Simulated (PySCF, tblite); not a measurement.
# C4H10GeNaO radical, a radical with neighbours: infrared bands, interaction energy and EPR parameters, part 3 of 3

tblite 0.8.0 and PySCF 2.14.0. Atoms count from 0, parts from 1. Earlier steps stand in the parts before.

## 7. Counterpoise and decomposition: PBE0/cc-pVDZ

What the job is given:

```
{"job": {"kind": "inter", "xc": "PBE0", "basis": "cc-pVDZ", "scf": {"guess": "random", "max_cycle": 82}}, "charge": 0, "multiplicity": 2, "parts": [{"atoms": "0-15", "charge": -1, "multiplicity": 2}, {"atoms": "16-16", "charge": 1, "multiplicity": 1}]}
C      2.334233    -0.954726    -0.463734
C      1.362861    -0.164313    -0.918823
C      1.253228     0.191980    -2.371914
Ge    -0.103143     0.440382     0.286080
O     -2.410305     0.915280     1.382081
C     -2.933136    -0.064368     2.217525
H      2.396746    -1.239372     0.581325
H      3.128766    -1.337014    -1.096913
H      1.108749     1.269812    -2.493385
H      0.386017    -0.305964    -2.814882
H      2.142245    -0.105370    -2.930274
H      0.526514     0.374739     1.656870
H     -0.079475     1.990571     0.042435
H     -2.396283    -0.123626     3.182991
H     -2.892523    -1.072970     1.760977
H     -3.997118     0.139376     2.443352
Na    -2.012222     2.451768     0.241656
```

Method: PBE0/cc-pVDZ interaction energy, counterpoise and uncorrected, gas phase.

Standard output:

```text
part 1, own basis, geometry of the cluster
start from random orthonormal orbitals
final grid: 122800 points
cycle   1  E = -2224.6607690676  dE = -1.443e+03  |g| = 5.561e+00  |ddm| = 2.067e+02
cycle   2  E = -1910.8035318339  dE =  3.139e+02  |g| = 1.104e+01  |ddm| = 1.251e+02
cycle   3  E = -2269.0670504574  dE = -3.583e+02  |g| = 6.314e+00  |ddm| = 7.287e+01
cycle   4  E = -2243.6773794897  dE =  2.539e+01  |g| = 5.660e+00  |ddm| = 3.542e+01
cycle   5  E = -2166.8380930648  dE =  7.684e+01  |g| = 9.188e+00  |ddm| = 4.915e+01
cycle   6  E = -2290.3953742910  dE = -1.236e+02  |g| = 3.727e+00  |ddm| = 3.615e+01
cycle   7  E = -2308.4608296964  dE = -1.807e+01  |g| = 1.756e+00  |ddm| = 8.866e+00
cycle   8  E = -2309.8294621356  dE = -1.369e+00  |g| = 5.365e-01  |ddm| = 3.006e+00
cycle   9  E = -2309.8692434946  dE = -3.978e-02  |g| = 5.211e-01  |ddm| = 1.777e+00
cycle  10  E = -2310.0170482679  dE = -1.478e-01  |g| = 1.127e-01  |ddm| = 9.990e-01
cycle  11  E = -2310.0239349533  dE = -6.887e-03  |g| = 5.071e-02  |ddm| = 2.454e-01
cycle  12  E = -2310.0252376765  dE = -1.303e-03  |g| = 2.722e-02  |ddm| = 1.314e-01
cycle  13  E = -2310.0257016532  dE = -4.640e-04  |g| = 7.137e-03  |ddm| = 5.156e-02
cycle  14  E = -2310.0257663947  dE = -6.474e-05  |g| = 3.532e-03  |ddm| = 2.853e-02
cycle  15  E = -2310.0257794259  dE = -1.303e-05  |g| = 1.860e-03  |ddm| = 1.175e-02
cycle  16  E = -2310.0257833744  dE = -3.949e-06  |g| = 7.201e-04  |ddm| = 7.027e-03
cycle  17  E = -2310.0257838583  dE = -4.840e-07  |g| = 8.178e-04  |ddm| = 2.651e-03
cycle  18  E = -2310.0257845208  dE = -6.624e-07  |g| = 2.081e-04  |ddm| = 2.590e-03
cycle  19  E = -2310.0257846907  dE = -1.699e-07  |g| = 1.160e-04  |ddm| = 1.459e-03
cycle  20  E = -2310.0257847185  dE = -2.787e-08  |g| = 7.796e-05  |ddm| = 4.582e-04
cycle  21  E = -2310.0257847320  dE = -1.342e-08  |g| = 3.916e-05  |ddm| = 4.030e-04
cycle  22  E = -2310.0257847349  dE = -2.910e-09  |g| = 1.537e-05  |ddm| = 2.023e-04
cycle  23  E = -2310.0257847351  dE = -2.437e-10  |g| = 8.596e-06  |ddm| = 5.942e-05
converged SCF energy = -2310.0257847351

part 2, own basis, geometry of the cluster
start from random orthonormal orbitals
final grid: 11320 points
cycle   1  E = -161.8635821747  dE = -1.066e+02  |g| = 6.093e-01  |ddm| = 3.110e+01
cycle   2  E = -161.9813736550  dE = -1.178e-01  |g| = 1.085e-02  |ddm| = 2.205e+00
cycle   3  E = -161.9814107717  dE = -3.712e-05  |g| = 4.769e-04  |ddm| = 4.450e-02
cycle   4  E = -161.9814108327  dE = -6.099e-08  |g| = 2.289e-05  |ddm| = 1.377e-03
cycle   5  E = -161.9814108329  dE = -1.630e-10  |g| = 4.402e-07  |ddm| = 7.909e-05
converged SCF energy = -161.9814108329

part 1, own basis, relaxed alone
start from random orthonormal orbitals
final grid: 122800 points
cycle   1  E = -2221.9234962485  dE = -1.442e+03  |g| = 5.823e+00  |ddm| = 1.964e+02
cycle   2  E = -1906.7467370059  dE =  3.152e+02  |g| = 1.107e+01  |ddm| = 1.219e+02
cycle   3  E = -2267.7629517191  dE = -3.610e+02  |g| = 6.278e+00  |ddm| = 7.468e+01
cycle   4  E = -2244.5447085796  dE =  2.322e+01  |g| = 5.562e+00  |ddm| = 3.545e+01
cycle   5  E = -2149.8089070622  dE =  9.474e+01  |g| = 9.927e+00  |ddm| = 5.225e+01
cycle   6  E = -2291.0873172879  dE = -1.413e+02  |g| = 3.948e+00  |ddm| = 3.929e+01
cycle   7  E = -2308.8848945585  dE = -1.780e+01  |g| = 1.334e+00  |ddm| = 9.316e+00
cycle   8  E = -2309.6164108379  dE = -7.315e-01  |g| = 8.307e-01  |ddm| = 3.864e+00
cycle   9  E = -2309.9202282112  dE = -3.038e-01  |g| = 4.146e-01  |ddm| = 2.389e+00
cycle  10  E = -2310.0219713746  dE = -1.017e-01  |g| = 1.259e-01  |ddm| = 8.880e-01
cycle  11  E = -2310.0288702267  dE = -6.899e-03  |g| = 6.164e-02  |ddm| = 2.425e-01
cycle  12  E = -2310.0309309169  dE = -2.061e-03  |g| = 1.524e-02  |ddm| = 1.044e-01
cycle  13  E = -2310.0311606030  dE = -2.297e-04  |g| = 6.803e-03  |ddm| = 4.316e-02
cycle  14  E = -2310.0312313300  dE = -7.073e-05  |g| = 3.172e-03  |ddm| = 2.661e-02
cycle  15  E = -2310.0312481812  dE = -1.685e-05  |g| = 2.746e-03  |ddm| = 1.081e-02
cycle  16  E = -2310.0312601731  dE = -1.199e-05  |g| = 1.117e-03  |ddm| = 9.096e-03
cycle  17  E = -2310.0312647835  dE = -4.610e-06  |g| = 6.236e-04  |ddm| = 6.724e-03
cycle  18  E = -2310.0312661978  dE = -1.414e-06  |g| = 3.075e-04  |ddm| = 4.721e-03
cycle  19  E = -2310.0312663264  dE = -1.285e-07  |g| = 2.082e-04  |ddm| = 1.332e-03
cycle  20  E = -2310.0312663598  dE = -3.340e-08  |g| = 8.995e-05  |ddm| = 6.371e-04
cycle  21  E = -2310.0312663644  dE = -4.605e-09  |g| = 7.332e-05  |ddm| = 2.306e-04
cycle  22  E = -2310.0312663680  dE = -3.609e-09  |g| = 2.089e-05  |ddm| = 1.823e-04
cycle  23  E = -2310.0312663685  dE = -4.811e-10  |g| = 8.644e-06  |ddm| = 8.933e-05
converged SCF energy = -2310.0312663685

part 2, own basis, relaxed alone: E = -161.9814108329 (as before)

cluster
start from random orthonormal orbitals
final grid: 134112 points
cycle   1  E = -2380.5097227175  dE = -1.477e+03  |g| = 5.928e+00  |ddm| = 2.866e+02
cycle   2  E = -1955.8980772309  dE =  4.246e+02  |g| = 1.241e+01  |ddm| = 1.330e+02
cycle   3  E = -2428.7684925458  dE = -4.729e+02  |g| = 6.490e+00  |ddm| = 9.546e+01
cycle   4  E = -2403.4196474529  dE =  2.535e+01  |g| = 5.845e+00  |ddm| = 3.179e+01
cycle   5  E = -2328.5849043617  dE =  7.483e+01  |g| = 8.773e+00  |ddm| = 4.800e+01
cycle   6  E = -2466.8372942086  dE = -1.383e+02  |g| = 2.460e+00  |ddm| = 3.937e+01
cycle   7  E = -2462.1224079978  dE =  4.715e+00  |g| = 2.863e+00  |ddm| = 9.556e+00
cycle   8  E = -2471.2623051278  dE = -9.140e+00  |g| = 1.383e+00  |ddm| = 8.053e+00
cycle   9  E = -2471.5643023084  dE = -3.020e-01  |g| = 9.604e-01  |ddm| = 1.754e+00
cycle  10  E = -2471.9882165077  dE = -4.239e-01  |g| = 7.073e-01  |ddm| = 2.060e+00
cycle  11  E = -2472.2005692684  dE = -2.124e-01  |g| = 2.302e-01  |ddm| = 1.169e+00
cycle  12  E = -2472.2290829129  dE = -2.851e-02  |g| = 1.093e-01  |ddm| = 6.145e-01
cycle  13  E = -2472.2359416077  dE = -6.859e-03  |g| = 3.401e-02  |ddm| = 2.331e-01
cycle  14  E = -2472.2365283752  dE = -5.868e-04  |g| = 2.315e-02  |ddm| = 8.324e-02
cycle  15  E = -2472.2368170530  dE = -2.887e-04  |g| = 1.020e-02  |ddm| = 4.181e-02
cycle  16  E = -2472.2369076781  dE = -9.063e-05  |g| = 4.011e-03  |ddm| = 3.162e-02
cycle  17  E = -2472.2369359053  dE = -2.823e-05  |g| = 1.293e-03  |ddm| = 2.491e-02
cycle  18  E = -2472.2369383201  dE = -2.415e-06  |g| = 5.410e-04  |ddm| = 4.856e-03
cycle  19  E = -2472.2369391147  dE = -7.946e-07  |g| = 3.179e-04  |ddm| = 2.458e-03
cycle  20  E = -2472.2369395317  dE = -4.170e-07  |g| = 1.563e-04  |ddm| = 1.957e-03
cycle  21  E = -2472.2369396579  dE = -1.262e-07  |g| = 6.673e-05  |ddm| = 1.256e-03
cycle  22  E = -2472.2369396743  dE = -1.642e-08  |g| = 3.082e-05  |ddm| = 4.919e-04
cycle  23  E = -2472.2369396763  dE = -2.075e-09  |g| = 1.416e-05  |ddm| = 1.943e-04
cycle  24  E = -2472.2369396765  dE = -1.110e-10  |g| = 1.013e-05  |ddm| = 4.781e-05
converged SCF energy = -2472.2369396765

part 1 in the basis of the cluster
final grid: 134112 points
cycle   1  E = -2310.0373655206  dE = -1.158e-02  |g| = 3.280e-02  |ddm| = 1.025e+00
cycle   2  E = -2310.0357797400  dE =  1.586e-03  |g| = 7.427e-02  |ddm| = 1.608e-01
cycle   3  E = -2310.0381312130  dE = -2.351e-03  |g| = 4.500e-03  |ddm| = 1.041e-01
cycle   4  E = -2310.0381566154  dE = -2.540e-05  |g| = 4.676e-03  |ddm| = 2.333e-02
cycle   5  E = -2310.0381721679  dE = -1.555e-05  |g| = 2.548e-03  |ddm| = 1.316e-02
cycle   6  E = -2310.0381762013  dE = -4.033e-06  |g| = 1.581e-03  |ddm| = 6.183e-03
cycle   7  E = -2310.0381789058  dE = -2.704e-06  |g| = 3.606e-04  |ddm| = 8.508e-03
cycle   8  E = -2310.0381790032  dE = -9.740e-08  |g| = 1.154e-04  |ddm| = 1.208e-03
cycle   9  E = -2310.0381790151  dE = -1.191e-08  |g| = 3.992e-05  |ddm| = 4.703e-04
cycle  10  E = -2310.0381790172  dE = -2.059e-09  |g| = 2.163e-05  |ddm| = 1.337e-04
cycle  11  E = -2310.0381790181  dE = -9.586e-10  |g| = 1.272e-05  |ddm| = 9.634e-05
converged SCF energy = -2310.0381790181

part 2 in the basis of the cluster
final grid: 134112 points
cycle   1  E = -161.9815419472  dE = -1.311e-04  |g| = 7.356e-04  |ddm| = 1.068e-01
cycle   2  E = -161.9815420889  dE = -1.418e-07  |g| = 4.981e-05  |ddm| = 3.047e-03
cycle   3  E = -161.9815420895  dE = -5.657e-10  |g| = 2.997e-06  |ddm| = 1.781e-04
converged SCF energy = -161.9815420895

Interaction energy (kcal/mol)
  counterpoise     -136.307
  uncorrected      -144.164
  dispersion part     0.000
  deformation         3.440
  binding          -132.867

Decomposition of the uncorrected value (kcal/mol)
  electrostatic    -140.261
  Pauli              30.468
  orbital           -34.371
  dispersion          0.000

Charge of each part in the cluster: -0.979 0.979
```

Run time: 6.1 min. Hardware: 1 thread of Intel Xeon at 2.50GHz, shared host; peak memory 0.91 GiB.

Despite a poor start guess, the SCF converged in each of its 6 runs, the longest in 24 cycles.


Counterpoise interaction energy: -136.3 kcal/mol.

## 8. Side by side

Energies in kcal/mol, with wall time:

```csv
run,counterpoise,BSSE,electrostatic,Pauli,orbital,dispersion,time
PBE0-D3(BJ)/def2-SVPD,-135.8,1.55,-143.1,34.46,-27.36,-1.27,7.9 min
OLYP/def2-SVP,-132.5,8.22,-138.3,32.80,-35.18,–,3.7 min
PBE0/cc-pVDZ,-136.3,7.86,-140.3,30.47,-34.37,–,6.1 min
```

## 9. What came out

What follows sums up all 3 parts.

| quantity | value |
| --- | --- |
| binding energy (GFN1-xTB) | -131.7 kcal/mol (rough: tight binding is poor for bare ions) |
| strongest single infrared mode (GFN1-xTB) | 1620 cm⁻¹ |
| interaction energy, counterpoise (PBE0-D3(BJ)/def2-SVPD) | -135.8 kcal/mol |
| superposition error | 1.55 kcal/mol |
| binding energy (with deformation) | -132.7 kcal/mol |
| ΔG of binding, 298 K, 1 atm (xTB thermal terms) | -125.1 kcal/mol |
| g(iso) (B3LYP) | 2.00706 |
| ⟨S²⟩ | 0.754 (exact 0.75) |
| largest a(iso) | 73Ge on Ge3, -290.1 MHz |
| range of the interaction energy over the runs of this table | -136.3 to -132.5 kcal/mol |

**Reading.** Bonds broke on relaxing, so the results belong to the rearranged structure. On relaxing, metal atoms bound new neighbours (O4–Na16). In the structure that the search hands on, at its xTB geometry, the leading contact, judged by the atoms' radii, is O4···Na16 (bond, 1.95 Å). Further contacts there: H12···Na16 (bond, 2.00 Å), Ge3···Na16 (bond, 2.77 Å). At GFN1-xTB the lowest mode is imaginary (85i cm⁻¹), so the geometry is not a minimum there. Of the attraction, electrostatic 83 %, orbital 16 %, dispersion 1 %; Pauli repulsion takes back 34.46 kcal/mol. With harmonic xTB thermal terms the free energy of binding in the gas phase is about -125.1 kcal/mol; soft modes make that rough, and the xTB geometry has an imaginary mode. The geometry is that of tight binding, not a minimum at this level, so the binding values are rough. The interaction energy runs from -136.3 (PBE0/cc-pVDZ) to -132.5 kcal/mol (OLYP/def2-SVP). Some runs hold a dispersion term and some don't. Hyperfine couplings of heavy atoms lack relativity and are rough.
